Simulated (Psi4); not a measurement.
**SiH3Br (SiBrH3) at M06-L/def2-TZVP (sweep point 8)**

What is the vertical ionisation energy of SiH3Br (SiBrH3) at M06-L/def2-TZVP (sweep point 8)? The job is set up through a Python script.

The results are computed with Psi4 1.11.

4 further runs of the same task are left out: 2 that didn't finish, 2 set aside as unsound or not needed.

### 1 The molecule

The species is SiH3Br (5 atoms), meant as a singlet with charge 0. As SMILES, `[H][Si]([H])([H])Br`. Geometry: relaxed at GFN2-xTB.

Bond lengths: Si1–Br2 2.210 Å, Si1–H3 1.454 Å, Si1–H4 1.454 Å, Si1–H5 1.453 Å. Angles: Br2–Si1–H3 105.6°, Br2–Si1–H4 105.6°, Br2–Si1–H5 105.7°, H3–Si1–H4 113.0°, H3–Si1–H5 113.0°, H4–Si1–H5 113.0°.

### 2 A single-point energy at M06-L/def2-TZVP (sweep point 8)

Input file job.py:

```python
import psi4

psi4.set_memory(1600000000)
psi4.set_num_threads(1)
psi4.core.set_output_file('run.log', False)

m = psi4.geometry("""
0 1
Si    -0.001670     0.001880    -0.207420
Br     0.013160    -0.019750     2.002820
H      1.396060     0.010900    -0.606440
H     -0.707900     1.215780    -0.582090
H     -0.699650    -1.208820    -0.606880
units angstrom
symmetry c1
""")

psi4.set_options(dict(basis='def2-TZVP', puream=True, scf_type='pk', dft_radial_points=99, dft_spherical_points=590))

energy_value, wavefunction = psi4.energy("M06-L", molecule=m, return_wfn=True)
print(f'M06-L energy: {energy_value:.10f} Eh')
for k, v in sorted(psi4.core.scalar_variables().items()):
    print(f'{k:45s} {v:18.10f}')
```

Command:

```
$ python job.py
```

run.log:

```text
[...]
  Running in c1 symmetry.
[...]
  Nuclear repulsion =  152.061548320894701
[...]
  Multiplicity = 1
[...]
  Nalpha       = 26
  Nbeta        = 26
[...]
    Number of basis functions: 103
[...]
   @RKS iter   1: -2865.03249918306619   -1.30497e+00   1.54738e-02 DIIS/ADIIS
[...]
   @RKS iter   8: -2865.40281427414038   -4.48699e-08   5.45574e-07 DIIS
[...]
    Orbital Energies [Eh]
    ---------------------
    Doubly Occupied:
       1A   -482.103018     2A    -65.851918     3A    -62.361470
       4A    -56.066982     5A    -56.064589     6A    -56.064588
       7A     -8.686161     8A     -6.456850     9A     -6.448842
      10A     -6.448839    11A     -5.270138    12A     -3.581878
      13A     -3.577350    14A     -3.577350    15A     -2.528314
      16A     -2.526201    17A     -2.526199    18A     -2.520312
      19A     -2.520312    20A     -0.734231    21A     -0.516075
      22A     -0.355729    23A     -0.355696    24A     -0.338946
      25A     -0.268121    26A     -0.268087
[...]
  @RKS Final Energy: -2865.40281427414038
   => Energetics <=
    Nuclear Repulsion Energy =            152.0615483208947012
    One-Electron Energy =               -4289.3716582596571243
    Two-Electron Energy =                1385.2912152923247504
    DFT Exchange-Correlation Energy =    -113.3839196277026531
    Empirical Dispersion Energy =           0.0000000000000000
    VV10 Nonlocal Energy =                  0.0000000000000000
    Total Energy =                      -2865.4028142741403826
[...]
 Multipole Moments:
 ------------------------------------------------------------------------------------
     Multipole            Electronic (a.u.)      Nuclear  (a.u.)        Total (a.u.)
 ------------------------------------------------------------------------------------
 L = 1.  Multiply by 2.5417464519 to convert [e a0] to [Debye]
 Dipole X            :          0.0674890           -0.0718286           -0.0043397
 Dipole Y            :         -0.1020483            0.1075018            0.0054535
 Dipole Z            :         10.3285052          -10.9102759           -0.5817706
 Magnitude           :                                                    0.5818124
[...]
```

The script printed:

```text
M06-L energy: -2865.4028142741 Eh
CURRENT ENERGY                                  -2865.4028142741
CURRENT REFERENCE ENERGY                        -2865.4028142741
DD SOLVATION ENERGY                                 0.0000000000
DFT FUNCTIONAL TOTAL ENERGY                     -2865.4028142741
DFT TOTAL ENERGY                                -2865.4028142741
DFT VV10 ENERGY                                     0.0000000000
DFT XC ENERGY                                    -113.3839196277
GRID ELECTRONS ALPHA                               25.9999997678
GRID ELECTRONS BETA                                25.9999997678
GRID ELECTRONS TOTAL                               51.9999995357
NUCLEAR REPULSION ENERGY                          152.0615483209
ONE-ELECTRON ENERGY                             -4289.3716582597
PCM POLARIZATION ENERGY                             0.0000000000
PE ENERGY                                           0.0000000000
SCF ITERATION ENERGY                            -2865.4028142741
SCF ITERATIONS                                      8.0000000000
SCF TOTAL ENERGY                                -2865.4028142741
TWO-ELECTRON ENERGY                              1385.2912152923
XC GRID RADIAL POINTS                              99.0000000000
XC GRID SPHERICAL POINTS                          590.0000000000
XC GRID TOTAL POINTS                           277341.0000000000
```

Wall time 14 s (1 thread of Intel Xeon 6975P-C (Granite Rapids), shared host); peak memory 0.76 GiB.

### 3 The doublet cation at the same level

Input file job.py:

```python
import psi4

psi4.set_memory(1600000000)
psi4.set_num_threads(1)
psi4.core.set_output_file('run.log', False)

molecule = psi4.geometry("""
1 2
Si    -0.001670     0.001880    -0.207420
Br     0.013160    -0.019750     2.002820
H      1.396060     0.010900    -0.606440
H     -0.707900     1.215780    -0.582090
H     -0.699650    -1.208820    -0.606880
units angstrom
symmetry c1
""")

psi4.set_options({
    'reference': 'uks',
    'puream': True,
    'scf_type': 'pk',
    'dft_radial_points': 99,
    'dft_spherical_points': 590,
    'maxiter': 150,
})

energy_value = psi4.energy("m06-l/def2-TZVP")
print('E =', round(energy_value, 9))
for k, v in sorted(psi4.core.scalar_variables().items()):
    print(f'{k:45s} {v:18.10f}')
```

Command:

```
$ python job.py
```

run.log:

```text
[...]
  Running in c1 symmetry.
[...]
  Nuclear repulsion =  152.061548320894701
[...]
  Multiplicity = 2
[...]
  Nalpha       = 26
  Nbeta        = 25
[...]
    Number of basis functions: 103
[...]
   @UKS iter   1: -2864.73728002254438   -1.00975e+00   1.43301e-02 DIIS/ADIIS
[...]
   @UKS iter  22: -2865.01689895362415   -1.07511e-08   3.63598e-07 DIIS
[...]
   @S^2 Observed:                7.553668673E-01
[...]
    Orbital Energies [Eh]
    ---------------------
    Alpha Occupied:
       1A   -482.427384     2A    -66.084988     3A    -62.683182
       4A    -56.391596     5A    -56.387513     6A    -56.385046
       7A     -9.005678     8A     -6.780522     9A     -6.770744
      10A     -6.762472    11A     -5.504452    12A     -3.817213
      13A     -3.812039    14A     -3.810176    15A     -2.852068
      16A     -2.850824    17A     -2.844706    18A     -2.837235
      19A     -2.836488    20A     -1.043384    21A     -0.754949
      22A     -0.618317    23A     -0.605895    24A     -0.585928
      25A     -0.561687    26A     -0.531927
    Alpha Virtual:
[...]
  @UKS Final Energy: -2865.01689895362415
   => Energetics <=
    Nuclear Repulsion Energy =            152.0615483208947012
    One-Electron Energy =               -4274.4517624874169996
    Two-Electron Energy =                1370.4514842976459477
    DFT Exchange-Correlation Energy =    -113.0781690847480547
    Empirical Dispersion Energy =           0.0000000000000000
    VV10 Nonlocal Energy =                  0.0000000000000000
    Total Energy =                      -2865.0168989536241497
[...]
 Multipole Moments:
 ------------------------------------------------------------------------------------
     Multipole            Electronic (a.u.)      Nuclear  (a.u.)        Total (a.u.)
 ------------------------------------------------------------------------------------
 L = 1.  Multiply by 2.5417464519 to convert [e a0] to [Debye]
 Dipole X            :          0.1818243           -0.0718286            0.1099957
 Dipole Y            :         -0.0919191            0.1075018            0.0155827
 Dipole Z            :          9.7752084          -10.9102759           -1.1350674
 Magnitude           :                                                    1.1404911
[...]
```

The script printed:

```text
E = -2865.016898954
CURRENT ENERGY                                  -2865.0168989536
CURRENT REFERENCE ENERGY                        -2865.0168989536
DD SOLVATION ENERGY                                 0.0000000000
DFT FUNCTIONAL TOTAL ENERGY                     -2865.0168989536
DFT TOTAL ENERGY                                -2865.0168989536
DFT VV10 ENERGY                                     0.0000000000
DFT XC ENERGY                                    -113.0781690847
GRID ELECTRONS ALPHA                               25.9999997643
GRID ELECTRONS BETA                                24.9999997604
GRID ELECTRONS TOTAL                               50.9999995247
NUCLEAR REPULSION ENERGY                          152.0615483209
ONE-ELECTRON ENERGY                             -4274.4517624874
PCM POLARIZATION ENERGY                             0.0000000000
PE ENERGY                                           0.0000000000
SCF ITERATION ENERGY                            -2865.0168989536
SCF ITERATIONS                                     22.0000000000
SCF TOTAL ENERGY                                -2865.0168989536
TWO-ELECTRON ENERGY                              1370.4514842976
XC GRID RADIAL POINTS                              99.0000000000
XC GRID SPHERICAL POINTS                          590.0000000000
XC GRID TOTAL POINTS                           277341.0000000000
```

Wall time 43 s (1 thread of Intel Xeon 6975P-C (Granite Rapids), shared host); peak memory 0.75 GiB.

### 4 Outcome

At M06-L/def2-TZVP (sweep point 8):

```
                                          quantity           value
                      singlet SiH3Br: total energy  -2865.40281 Eh
                     singlet SiH3Br: dipole moment          1.48 D
                       singlet SiH3Br: HOMO energy        -7.30 eV
                       singlet SiH3Br: LUMO energy        -0.46 eV
                     singlet SiH3Br: HOMO–LUMO gap         6.83 eV
                      doublet cation: total energy  -2865.01690 Eh
doublet cation: HOMO energy (highest over α and β)       -14.18 eV
 doublet cation: LUMO energy (lowest over α and β)       -13.77 eV
                              doublet cation: ⟨S²⟩           0.755
vertical ionisation energy (to the doublet cation)       10.501 eV
```

What this shows: The vertical ionisation energy comes to 10.50 eV (1013 kJ/mol). The negative HOMO energy of the first species, 7.30 eV, lies 3.21 eV below that difference.
